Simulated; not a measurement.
# BTe6: one candidate of a structure search, part 3 of 4

The task: take a trial cell of BTe6 to zero force and stress.

DFT PBE, scalar-relativistic, plane waves, PAW. The steps go on from the part before.

### 4 Full relaxation

The end of the coarse run is made exact in the group found at a tolerance of 0.06 Å and reduced to its primitive cell.

input.yaml

```yaml
crystal:
  lattice:
    - [7.4406195265, 0.0, 0.0]
    - [0.0, 7.4406195265, 0.0]
    - [0.0, 0.0, 7.4406195265]
  atoms:
    - { symbol: B, position: [0.0, 0.0, 0.0] }
    - { symbol: Te, position: [0.1843774535, 0.5, 0.5] }
    - { symbol: Te, position: [0.5, 0.1843774535, 0.5] }
    - { symbol: Te, position: [0.8156225465, 0.5, 0.5] }
    - { symbol: Te, position: [0.5, 0.8156225465, 0.5] }
    - { symbol: Te, position: [0.5, 0.5, 0.1843774535] }
    - { symbol: Te, position: [0.5, 0.5, 0.8156225465] }
basis:
  ecutwfc: 420
kpoints:
  mp_grid: { grid: [6, 6, 6] }
hamiltonian:
  xc: pbe
scf:
  occupations: { method: gaussian, width: 0.1 }
output:
  forces: true
  stress: true
  eigenvalues: true
relax:
  adjacent_minimum: "off"
  f_tol: 0.01
  max_steps: 80
  cell: { stress_tol: 0.05 }
```

Run with:

```sh
> dft run input.yaml --threads 1 --pin off --max-ram 2048MiB --backend cpu --events-out ev --progress --plain --runs-dir out
```

Standard output:

```text
Warning: RAYON_NUM_THREADS=1 ignored (pool sized by the plan → 1); use --threads N
Engine: dft, aarch64-unknown-linux-gnu
Pseudopotentials: kind: paw
Pseudopotential: B, paw, valence charge 3, recommended cutoff 420 eV (normal), B.paw
Pseudopotential: Te, paw, valence charge 16, recommended cutoff 420 eV (normal), Te.paw
Functional definition: PBE
  parameter kappa = 0.804
  parameter beta = 0.06672455060314922
  exchange = pbe_x(kappa = kappa, mu = beta*pi^2/3)
  correlation = pbe_c(beta = beta)
Crystal: 7 atoms, lattice volume = 411.934 Å³
Basis set: ecut = 420 eV, 8121 PW (Γ), exchange–correlation on 100×100×100 points (8 copies of the dense FFT grid, shifted against one another)
Bands: 60, of which v1, the nominal top of the filled ones, is band 50 counted from 1 (49 counted from 0)
Symmetry: 48 space group operations
Space group: Pm-3m (ITA 221), of the structure as read, at distance tolerance 7.4e-5 Å
k-points: 20 of 216
Non-local potential: B, projectors of the file, l = 0: 2, l = 1: 2, l = 2: 1
Non-local potential: Te, projectors of the file, l = 0: 2, l = 1: 2, l = 2: 2, l = 3: 2
PAW form: soft (Blöchl's): semilocal exchange-correlation on the pseudo side does not see the compensation charge
PAW one-centre angular grid: B, 110 points (default); XC on 64 Gauss nodes
PAW one-centre angular grid: Te, 590 points (default); XC on 64 Gauss nodes
Initial density: superposition of atomic densities (neutral atoms: chi_scale 0, normalization atom), corrected by the library's trained network
Initial wavefunctions: pseudopotential atomic-orbital guess
Functional: x = pbe(κ = 0.804, μ = 0.2195149727645171), c = pbe(β = 0.06672455060314922)
SCF iter   1: F=—  HF=-42028.088257 eV  |F-HF|=—  |Δ(HF+E_count)|=         —  Δρ=1.35e-2  dr2=4.10e0  ethr=1.77e-3  ⟨swp⟩=11.4  Hψ=5114  notcnv=0
preconditioner: auto → LDOS  [metal: Δε(μ)=0.063 eV  Ē_g=7.198 eV  σ=0.100 eV  W_gap=0.34  n_scr=80 (ndim 8)  ℏωp=11.4 eV  f_vac=0.380  D(μ)=4.48/eV (n_scr^D=18)  β→1.0]
SCF iter   2: F=—  HF=-42049.974882 eV  |F-HF|=—  |Δ(HF+E_count)|=    2.19e1  Δρ=1.02e-1  dr2=1.88e2  ethr=1.77e-3  ⟨swp⟩=3.8  Hψ=2341  notcnv=0  defer=60  recentre
SCF iter   3: F=—  HF=-42027.569207 eV  |F-HF|=—  |Δ(HF+E_count)|=    2.24e1  Δρ=1.20e-2  dr2=3.05e0  ethr=1.77e-3  ⟨swp⟩=4.0  Hψ=2255  notcnv=0  defer=43
SCF iter   4: F=—  HF=-42027.328296 eV  |F-HF|=—  |Δ(HF+E_count)|=   2.41e-1  Δρ=7.37e-3  dr2=1.31e0  ethr=1.77e-3  ⟨swp⟩=3.2  Hψ=1754  notcnv=0  defer=22
SCF iter   5: F=—  HF=-42027.284110 eV  |F-HF|=—  |Δ(HF+E_count)|=   4.42e-2  Δρ=2.32e-3  dr2=1.47e-1  ethr=1.33e-3  ⟨swp⟩=1.0  Hψ=1359  notcnv=0  defer=22
SCF iter   6: F=—  HF=-42027.312389 eV  |F-HF|=—  |Δ(HF+E_count)|=   2.83e-2  Δρ=6.01e-3  dr2=8.77e-1  ethr=1.49e-4  ⟨swp⟩=1.0  Hψ=1182  notcnv=0  defer=22  recentre
SCF iter   7: F=—  HF=-42027.281175 eV  |F-HF|=—  |Δ(HF+E_count)|=   3.12e-2  Δρ=1.77e-3  dr2=8.56e-2  ethr=1.49e-4  ⟨swp⟩=1.0  Hψ=1161  notcnv=0  defer=22
SCF iter   8: F=—  HF=-42027.276978 eV  |F-HF|=—  |Δ(HF+E_count)|=   4.20e-3  Δρ=4.31e-4  dr2=1.85e-3  ethr=8.65e-5  ⟨swp⟩=1.0  Hψ=1359  notcnv=0  defer=22
SCF iter   9: F=—  HF=-42027.277214 eV  |F-HF|=—  |Δ(HF+E_count)|=   2.36e-4  Δρ=5.64e-4  dr2=8.71e-3  ethr=1.87e-6  ⟨swp⟩=2.0  Hψ=1503  notcnv=0  defer=22
SCF iter  10: F=—  HF=-42027.276967 eV  |F-HF|=—  |Δ(HF+E_count)|=   2.47e-4  Δρ=4.57e-4  dr2=4.34e-3  ethr=1.87e-6  ⟨swp⟩=1.8  Hψ=1332  notcnv=0  defer=22
SCF iter  11: F=—  HF=-42027.276780 eV  |F-HF|=—  |Δ(HF+E_count)|=   1.87e-4  Δρ=1.46e-4  dr2=4.44e-4  ethr=1.87e-6  ⟨swp⟩=1.0  Hψ=1170  notcnv=0  defer=22
SCF iter  12: F=—  HF=-42027.276759 eV  |F-HF|=—  |Δ(HF+E_count)|=   2.10e-5  Δρ=4.10e-5  dr2=3.47e-5  ethr=4.48e-7  ⟨swp⟩=1.0  Hψ=1170  notcnv=0  defer=22
SCF iter  13: F=—  HF=-42027.276422 eV  |F-HF|=—  |Δ(HF+E_count)|=   3.37e-4  Δρ=6.19e-6  dr2=8.38e-7  ethr=3.51e-8  ⟨swp⟩=1.0  Hψ=1170  notcnv=0  defer=22
SCF iter  14: F=-42027.276422 eV  HF=-42027.276422 eV  |F-HF|=2.23e-9  |Δ(HF+E_count)|=   3.34e-8  Δρ=3.97e-7  dr2=2.55e-9  ethr=1.01e-10  ⟨swp⟩=10.2  Hψ=4657  notcnv=0
SCF 1 converged in 14 iterations: F = -42027.276422 eV  dr2 = 2.55e-9
relax step   1: F+E_penalty+E_count = -42027.27642170 eV  Δ(F+E_penalty+E_count) = +0.000e0 eV  max|allowed force component| = 8.963e-2 eV/Å  Δτ_max = 0.0000 Å  P = +0.325 GPa  Ω = 411.934 Å³  (14 SCF iters, dr2 threshold 1.00e-7 eV, accepted)
Crystal: 7 atoms, lattice volume = 419.861 Å³
Basis set: ecut = 420 eV, 8217 PW (Γ), exchange–correlation on 100×100×100 points (8 copies of the dense FFT grid, shifted against one another)
Initial density: handed on by an earlier stage of this run
Initial wavefunctions: those handed on with the density
iter 1 solved again at ethr=7.77e-6 eV; its pass at ethr=3.10e-3 eV (dr2=7.70e-3 eV) is discarded
SCF iter   1: F=—  HF=-42027.287978 eV  |F-HF|=—  |Δ(HF+E_count)|=         —  Δρ=6.58e-4  dr2=8.32e-3  ethr=7.77e-6  ⟨swp⟩=1.1  Hψ=5182  notcnv=0
preconditioner: auto → LDOS  [metal: Δε(μ)=0.026 eV  Ē_g=6.910 eV  σ=0.100 eV  W_gap=0.14  n_scr=80 (ndim 8)  ℏωp=11.3 eV  f_vac=0.389  D(μ)=17.98/eV (n_scr^D=170)  β→1.0]
SCF iter   2: F=—  HF=-42027.287664 eV  |F-HF|=—  |Δ(HF+E_count)|=   3.14e-4  Δρ=2.06e-4  dr2=8.29e-4  ethr=7.77e-6  ⟨swp⟩=1.0  Hψ=1200  notcnv=0
SCF iter   3: F=—  HF=-42027.287696 eV  |F-HF|=—  |Δ(HF+E_count)|=   3.16e-5  Δρ=1.08e-4  dr2=1.11e-4  ethr=8.37e-7  ⟨swp⟩=2.5  Hψ=2180  notcnv=0
SCF iter   4: F=—  HF=-42027.287303 eV  |F-HF|=—  |Δ(HF+E_count)|=   3.92e-4  Δρ=4.19e-5  dr2=2.18e-5  ethr=1.12e-7  ⟨swp⟩=2.0  Hψ=2189  notcnv=0
SCF iter   5: F=—  HF=-42027.287304 eV  |F-HF|=—  |Δ(HF+E_count)|=   5.94e-7  Δρ=1.10e-5  dr2=1.48e-6  ethr=2.21e-8  ⟨swp⟩=2.2  Hψ=1687  notcnv=0
SCF iter   6: F=-42027.287304 eV  HF=-42027.287304 eV  |F-HF|=2.17e-8  |Δ(HF+E_count)|=   2.15e-7  Δρ=1.84e-6  dr2=6.46e-8  ethr=5.07e-10  ⟨swp⟩=7.2  Hψ=4474  notcnv=0
SCF 2 converged in 6 iterations: F = -42027.287304 eV  dr2 = 6.46e-8
relax step   2: F+E_penalty+E_count = -42027.28730404 eV  Δ(F+E_penalty+E_count) = -1.088e-2 eV  max|allowed force component| = 1.814e-2 eV/Å  Δτ_max = 0.0103 Å  P = +0.020 GPa  Ω = 419.861 Å³  energy of the carried Pulay correction = -7.078e-4 eV  (6 SCF iters, dr2 threshold 5.02e-7 eV, accepted)
Crystal: 7 atoms, lattice volume = 420.524 Å³
iter 1 solved again at ethr=1.08e-7 eV; its pass at ethr=3.10e-3 eV (dr2=1.07e-4 eV) is discarded
SCF iter   1: F=—  HF=-42027.287774 eV  |F-HF|=—  |Δ(HF+E_count)|=         —  Δρ=8.30e-5  dr2=1.11e-4  ethr=1.08e-7  ⟨swp⟩=2.4  Hψ=4969  notcnv=0
preconditioner: auto → LDOS  [metal: Δε(μ)=0.109 eV  Ē_g=6.911 eV  σ=0.100 eV  W_gap=0.44  n_scr=80 (ndim 8)  ℏωp=11.3 eV  f_vac=0.388  D(μ)=18.54/eV (n_scr^D=170)  β→1.0]
SCF iter   2: F=—  HF=-42027.287773 eV  |F-HF|=—  |Δ(HF+E_count)|=   1.10e-6  Δρ=3.03e-5  dr2=1.32e-5  ethr=1.08e-7  ⟨swp⟩=1.4  Hψ=1214  notcnv=0
SCF iter   3: F=—  HF=-42027.287405 eV  |F-HF|=—  |Δ(HF+E_count)|=   3.67e-4  Δρ=3.04e-5  dr2=8.06e-6  ethr=1.34e-8  ⟨swp⟩=2.0  Hψ=2193  notcnv=0
SCF iter   4: F=—  HF=-42027.287403 eV  |F-HF|=—  |Δ(HF+E_count)|=   2.18e-6  Δρ=5.29e-6  dr2=3.86e-7  ethr=8.14e-9  ⟨swp⟩=2.0  Hψ=2185  notcnv=0
SCF iter   5: F=—  HF=-42027.287403 eV  |F-HF|=—  |Δ(HF+E_count)|=   5.97e-8  Δρ=1.74e-6  dr2=6.25e-8  ethr=3.90e-10  ⟨swp⟩=2.0  Hψ=1513  notcnv=0
SCF iter   6: F=-42027.287403 eV  HF=-42027.287403 eV  |F-HF|=4.86e-9  |Δ(HF+E_count)|=   1.11e-8  Δρ=6.20e-7  dr2=7.18e-9  ethr=2.08e-11  ⟨swp⟩=6.3  Hψ=4218  notcnv=0
SCF 3 converged in 6 iterations: F = -42027.287403 eV  dr2 = 7.18e-9
relax step   3: F+E_penalty+E_count = -42027.28740297 eV  Δ(F+E_penalty+E_count) = -9.893e-5 eV  max|allowed force component| = 7.998e-4 eV/Å  Δτ_max = 0.0020 Å  P = +0.005 GPa  Ω = 420.524 Å³  energy of the carried Pulay correction = -7.664e-4 eV  (6 SCF iters, dr2 threshold 2.06e-8 eV, accepted)
Basis set: ecut = 420 eV, 8217 PW (Γ), exchange–correlation on 108×108×108 points (8 copies of the dense FFT grid, shifted against one another)
Initial wavefunctions: pseudopotential atomic-orbital guess (no wavefunctions were taken with the density)
iter 1 solved again at ethr=9.11e-7 eV; its pass at ethr=3.10e-3 eV (dr2=9.01e-4 eV) is discarded
SCF iter   1: F=—  HF=-42027.276923 eV  |F-HF|=—  |Δ(HF+E_count)|=         —  Δρ=1.59e-4  dr2=2.82e-5  ethr=9.11e-7  ⟨swp⟩=3.0  Hψ=7470  notcnv=0
preconditioner: auto → LDOS  [metal: Δε(μ)=0.109 eV  Ē_g=6.905 eV  σ=0.100 eV  W_gap=0.45  n_scr=80 (ndim 8)  ℏωp=11.3 eV  f_vac=0.388  D(μ)=18.61/eV (n_scr^D=170)  β→1.0]
SCF iter   2: F=—  HF=-42027.288147 eV  |F-HF|=—  |Δ(HF+E_count)|=   1.12e-2  Δρ=3.12e-5  dr2=2.71e-5  ethr=2.85e-8  ⟨swp⟩=3.2  Hψ=2145  notcnv=0
SCF iter   3: F=—  HF=-42027.288029 eV  |F-HF|=—  |Δ(HF+E_count)|=   1.18e-4  Δρ=1.59e-5  dr2=3.73e-6  ethr=2.74e-8  ⟨swp⟩=1.4  Hψ=1218  notcnv=0
SCF iter   4: F=—  HF=-42027.288152 eV  |F-HF|=—  |Δ(HF+E_count)|=   1.24e-4  Δρ=4.68e-6  dr2=2.38e-7  ethr=3.77e-9  ⟨swp⟩=2.0  Hψ=1530  notcnv=0
SCF iter   5: F=—  HF=-42027.288152 eV  |F-HF|=—  |Δ(HF+E_count)|=   4.41e-8  Δρ=2.76e-6  dr2=1.03e-7  ethr=2.40e-10  ⟨swp⟩=2.0  Hψ=2191  notcnv=0
SCF iter   6: F=—  HF=-42027.288152 eV  |F-HF|=—  |Δ(HF+E_count)|=   7.85e-8  Δρ=8.01e-7  dr2=5.92e-9  ethr=1.04e-10  ⟨swp⟩=3.0  Hψ=2380  notcnv=0
SCF iter   7: F=—  HF=-42027.288152 eV  |F-HF|=—  |Δ(HF+E_count)|=   1.03e-7  Δρ=2.24e-7  dr2=1.48e-9  ethr=5.98e-12  ⟨swp⟩=2.0  Hψ=1525  notcnv=0
SCF iter   8: F=—  HF=-42027.288152 eV  |F-HF|=—  |Δ(HF+E_count)|=  4.73e-10  Δρ=8.63e-8  dr2=1.87e-10  ethr=1.50e-12  ⟨swp⟩=2.0  Hψ=1533  notcnv=0
SCF iter   9: F=-42027.288152 eV  HF=-42027.288152 eV  |F-HF|=2.18e-11  |Δ(HF+E_count)|=  4.95e-10  Δρ=2.81e-8  dr2=2.17e-11  ethr=1.00e-12  ⟨swp⟩=5.8  Hψ=3586  notcnv=0
SCF 4 converged in 9 iterations: F = -42027.288152 eV  dr2 = 2.17e-11
relax step   4: F+E_penalty+E_count = -42027.28815236 eV  Δ(F+E_penalty+E_count) = -7.494e-4 eV  max|allowed force component| = 8.186e-4 eV/Å  Δτ_max = 0.0000 Å  P = +0.004 GPa  Ω = 420.524 Å³  stress off target by 4.45e-3 GPa  SCF on the basis re-selected at this cell (its energy is not comparable with the rows above)  (9 SCF iters)
basis re-selected at this cell: Δ(F+E_penalty+E_count) = -7.494e-4 eV, ΔP = -0.000 GPa vs the last step (what re-selecting the basis moved, of the pressure what is left beyond the Pulay correction that the steps carried, after the strain that the cell walked since its last selection, with what the two solves' SCF thresholds leave and, on support functions, any second-order correction that the steps lacked; it is no measure of the basis error at this ecutwfc). The dense FFT grid was sized anew with the basis: this SCF ran on 54×54×54 points, the steps before it on 50×50×50, so part of this shift can come from that change (see relax.cell in the input reference). This SCF's stress stands 4.45e-3 GPa from its target on what of the cell is left free (relax.cell.stress_tol is 5.00e-2 GPa) and its largest allowed force component is 8.19e-4 eV/Å (relax.f_tol is 1.00e-2 eV/Å): within both
SCF converged after 9 iterations
Free energy (F): -42027.288152 eV
Harris-Foulkes:  -42027.288152 eV  (|F-HF|=2.18e-11)
Internal energy: -42027.195113 eV  (E = F + TS)
E sigma→0 (E₀):  -42027.241633 eV
Entropy (-TS):   -0.093040 eV (-13.291 meV/atom)
Fermi energy:    2.213932 eV
--- Per-component energies (eV) ---
  E_band       = -2206.149805
  E_kinetic    = 1106.377862
  E_local      = -15323.634668  (includes V_loc(G=0)·N_el)
  E_nonlocal   = -1844.798865
  E_hartree    = 8390.333065
  E_xc         = -765.788405
  E_vxc        = -646.040804  (∫ρ·V_xc dr)
  E_paw        = -28050.018499  (= ΣΔE_a)
  E_vpaw       = -2278.718809  (= ΣTr[D̂ρ^β])
  E_aug_tail   = -0.001131  (compensation charges beyond the density's cutoff)
  E_ewald      = -5539.664471
  E_smearing   = -0.093040  (= −TS)
  E_closure    = -0.000000  (closes the sum)
  Σ components = -42027.288152   (vs F -42027.288152, Δ=0.00e0)
--- Forces (eV/Å), atoms counted from 1 ---
  atom   1  B     -0.00000000     0.00000000    -0.00000000
  atom   2  Te     0.00081863     0.00000000    -0.00000000
  atom   3  Te    -0.00000000     0.00081863    -0.00000000
  atom   4  Te    -0.00081863    -0.00000000     0.00000000
  atom   5  Te     0.00000000    -0.00081863     0.00000000
  atom   6  Te     0.00000000    -0.00000000     0.00081863
  atom   7  Te    -0.00000000     0.00000000    -0.00081863
  max |Σ_I F_I| component: 8.19e-18 eV/Å
--- Stress (GPa, compression-positive) ---
        0.004445       0.000000       0.000000
        0.000000       0.004445      -0.000000
        0.000000      -0.000000       0.004445
  P = ⅓ Tr σ = 0.0044 GPa (0.044 kbar)
--- Band table (eV; the first three rows and the last of 20) ---
  k-point 0: bands = ["-35.0051", "-34.9919", "-34.9919", "-34.8932", "-34.8932", "-34.8932", "-34.8884", "-34.8884", "-34.8884", "-34.8565", "-34.8565", "-34.8565", "-34.8405", "-34.8405", "-34.8405", "-34.8309", "-34.8309", "-34.8309", "-34.7623", "-34.7623", "-34.7609", "-34.7607", "-34.7607", "-34.7607", "-34.7541", "-34.7541", "-34.7530", "-34.7530", "-34.7530", "-34.7492", "-10.6503", "-9.3278", "-9.3278", "-7.8204", "-7.8204", "-7.8204", "-3.8317", "-3.6233", "-0.3338", "-0.3338", "-0.3338", "-0.2421", "-0.2421", "-0.2421", "0.2553", "0.2553", "0.2553", "0.3958", "0.3958", "2.3152", "2.3152", "2.3152", "3.7996", "3.7996", "3.7996", "3.8681", "3.8681", "3.8681", "5.1647", "6.5809"]
  k-point 1: bands = ["-35.0044", "-34.9927", "-34.9919", "-34.8932", "-34.8932", "-34.8930", "-34.8891", "-34.8891", "-34.8884", "-34.8565", "-34.8545", "-34.8545", "-34.8406", "-34.8405", "-34.8405", "-34.8322", "-34.8322", "-34.8309", "-34.7623", "-34.7620", "-34.7619", "-34.7607", "-34.7607", "-34.7593", "-34.7543", "-34.7541", "-34.7540", "-34.7529", "-34.7529", "-34.7485", "-10.6113", "-9.4340", "-9.3277", "-7.8194", "-7.8194", "-7.7528", "-3.6860", "-3.6182", "-0.8031", "-0.6153", "-0.6153", "-0.2413", "-0.1483", "-0.1483", "0.2477", "0.3961", "0.5667", "0.5667", "0.5689", "2.3056", "2.3137", "2.3137", "3.4291", "3.4291", "3.7997", "4.0118", "4.0846", "4.0846", "5.3232", "6.6434"]
  k-point 2: bands = ["-35.0025", "-34.9948", "-34.9919", "-34.8933", "-34.8933", "-34.8926", "-34.8904", "-34.8904", "-34.8884", "-34.8565", "-34.8497", "-34.8497", "-34.8408", "-34.8405", "-34.8405", "-34.8355", "-34.8355", "-34.8309", "-34.7628", "-34.7623", "-34.7608", "-34.7607", "-34.7607", "-34.7578", "-34.7560", "-34.7551", "-34.7541", "-34.7528", "-34.7528", "-34.7477", "-10.5146", "-9.6464", "-9.3276", "-7.8173", "-7.8173", "-7.6377", "-3.6299", "-3.2409", "-1.6315", "-0.8655", "-0.8655", "-0.2397", "-0.1282", "-0.1282", "0.2328", "0.3966", "0.7064", "1.1278", "1.1278", "2.2731", "2.3101", "2.3101", "2.9147", "2.9147", "3.7999", "4.2102", "4.2102", "4.2558", "5.7873", "6.7228"]
  k-point 19: bands = ["-34.9963", "-34.9963", "-34.9963", "-34.9028", "-34.9028", "-34.9028", "-34.8775", "-34.8775", "-34.8775", "-34.8502", "-34.8460", "-34.8460", "-34.8460", "-34.8421", "-34.8421", "-34.8421", "-34.8367", "-34.8367", "-34.7654", "-34.7585", "-34.7585", "-34.7579", "-34.7579", "-34.7570", "-34.7570", "-34.7570", "-34.7563", "-34.7563", "-34.7563", "-34.7448", "-9.7598", "-9.7598", "-9.7598", "-9.4211", "-6.7954", "-6.7954", "-3.6267", "-2.1018", "-2.1018", "-2.1018", "-1.3769", "-1.3769", "-1.3769", "0.8582", "1.3227", "1.3227", "1.3227", "2.0058", "2.0058", "2.0058", "2.2821", "2.2821", "2.2821", "2.3079", "2.3079", "2.3079", "6.0692", "6.2495", "6.2495", "7.1690"]
--- Relaxed structure (3 steps of the walk, 3 accepted, 1 SCFs on fresh bases) ---
  F+E_penalty+E_count = -42027.28815236 eV   max|allowed force component| = 8.186e-4 eV/Å   (the final SCF, on the basis selected at the relaxed cell)
  cell:  # Å, volume = 420.5239 Å³
    - [7.491985104881578, -5.617295671129438e-35, -5.135813185032629e-34]
    - [1.6851887013388312e-34, 7.491985104881578, 0.0]
    - [-5.135813185032629e-34, 0.0, 7.491985104881578]
  atoms:
    - { symbol: B, position: [-2.31107141194932e-36, 5.854714243604942e-36, -3.217223493417518e-86] }
    - { symbol: Te, position: [0.18272376658020914, 0.49999999999999994, 0.49999999999999994] }
    - { symbol: Te, position: [0.49999999999999994, 0.18272376658020914, 0.49999999999999994] }
    - { symbol: Te, position: [0.8172762334197909, 0.49999999999999994, 0.49999999999999994] }
    - { symbol: Te, position: [0.49999999999999994, 0.8172762334197909, 0.49999999999999994] }
    - { symbol: Te, position: [0.49999999999999994, 0.49999999999999994, 0.18272376658020914] }
    - { symbol: Te, position: [0.49999999999999994, 0.49999999999999994, 0.8172762334197909] }
```

It took 2.4 min on 1 thread of Arm Neoverse V1, shared host; peak memory 0.75 GiB.

Relaxation path:

| step | E - E(step 1) (eV/cell) | largest force component (eV/Å) | pressure (GPa) | volume (Å³) |
| --- | --- | --- | --- | --- |
| 1 | 0.0000 | 0.0896 | 0.33 | 411.93 |
| 2 | -0.0109 | 0.0181 | 0.02 | 419.86 |
| 3 | -0.0110 | 0.0008 | 0.00 | 420.52 |
| 4 | -0.0117 | 0.0008 | 0.00 | 420.52 |

Step 1 is the start. Step 4 repeats the geometry before it on a plane-wave basis chosen anew for that cell, so its energy need not be comparable with the rows above.

|  | before | after | change |
| --- | --- | --- | --- |
| a (Å) | 7.441 | 7.492 | +0.7 % |
| b (Å) | 7.441 | 7.492 | +0.7 % |
| c (Å) | 7.441 | 7.492 | +0.7 % |
| volume (Å³/atom) | 58.85 | 60.07 | +2.1 % |
| shortest distance (Å) | 2.744 | 2.738 | -0.2 % |
| space group (0.01 Å) | Pm-3m | Pm-3m | same |

The run keeps the 48 symmetry operations of the start, so it could not have lowered the symmetry.

(Part 3 of 4 ends here.)
